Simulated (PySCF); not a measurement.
# C4H2Tl (Tl(CCH)2-): the cost of one run

Computed with PySCF 2.14.0. Level: BP86, Tl def2-SVP with ECP60, C def2-SVP, H def2-SVP; scalar-relativistic core potentials, no spin–orbit coupling.

3 further runs of the same task are left out: 2 for a known fault of the program, 1 that didn't finish.

## Step 1: The system as given

7 atoms, charge -1, spin multiplicity 1.

Bond lengths: Tl1–C2 2.511 Å, Tl1–C5 2.511 Å, C2–C3 1.220 Å, C3–H4 1.070 Å, C5–C6 1.220 Å, C6–H7 1.070 Å. Angles: C2–Tl1–C5 180.0°, Tl1–C2–C3 180.0°, C2–C3–H4 180.0°, Tl1–C5–C6 180.0°, C5–C6–H7 180.0°.

Geometry (Å):

```xyz
7
charge -1, multiplicity 1
Tl    0.0000    0.0000    0.0000
C     0.0000    0.0000    2.5110
C     0.0000    0.0000    3.7310
H     0.0000    0.0000    4.8010
C     0.0000    0.0000   -2.5110
C     0.0000    0.0000   -3.7310
H     0.0000    0.0000   -4.8010
```

Formal oxidation states: Tl +1.

## Step 2: SCF at the start, singlet

Input file run.py (the lines that set the calculation):

```python
mol = gto.M(atom='''
Tl     0.00000     0.00000     0.00000
C      0.00000     0.00000     2.51100
C      0.00000     0.00000     3.73100
H      0.00000     0.00000     4.80100
C      0.00000     0.00000    -2.51100
C      0.00000     0.00000    -3.73100
H      0.00000     0.00000    -4.80100''',
    basis={'Tl': 'def2-SVP', 'C': 'def2-SVP', 'H': 'def2-SVP'},
    ecp={'Tl': 'def2-SVP'},
    charge=-1, spin=0)
mf = dft.RKS(mol, xc='B88,P86')
mf.grids.atom_grid = (50, 194)
mf = mf.density_fit()  # fitting sets: Tl def2-universal-JKFIT, C def2-universal-JKFIT, H def2-universal-JKFIT
mf.conv_tol = 1e-08; mf.max_cycle = 55
mf.kernel(dm0)  # dm0: free metal ions and neutral atoms
```

Started as:

```sh
OMP_NUM_THREADS=2 python run.py
```

What time and memory should one allow on 2 threads of Arm Neoverse V2, shared host?

About 2.6 s, with a peak of 0.45 GiB.
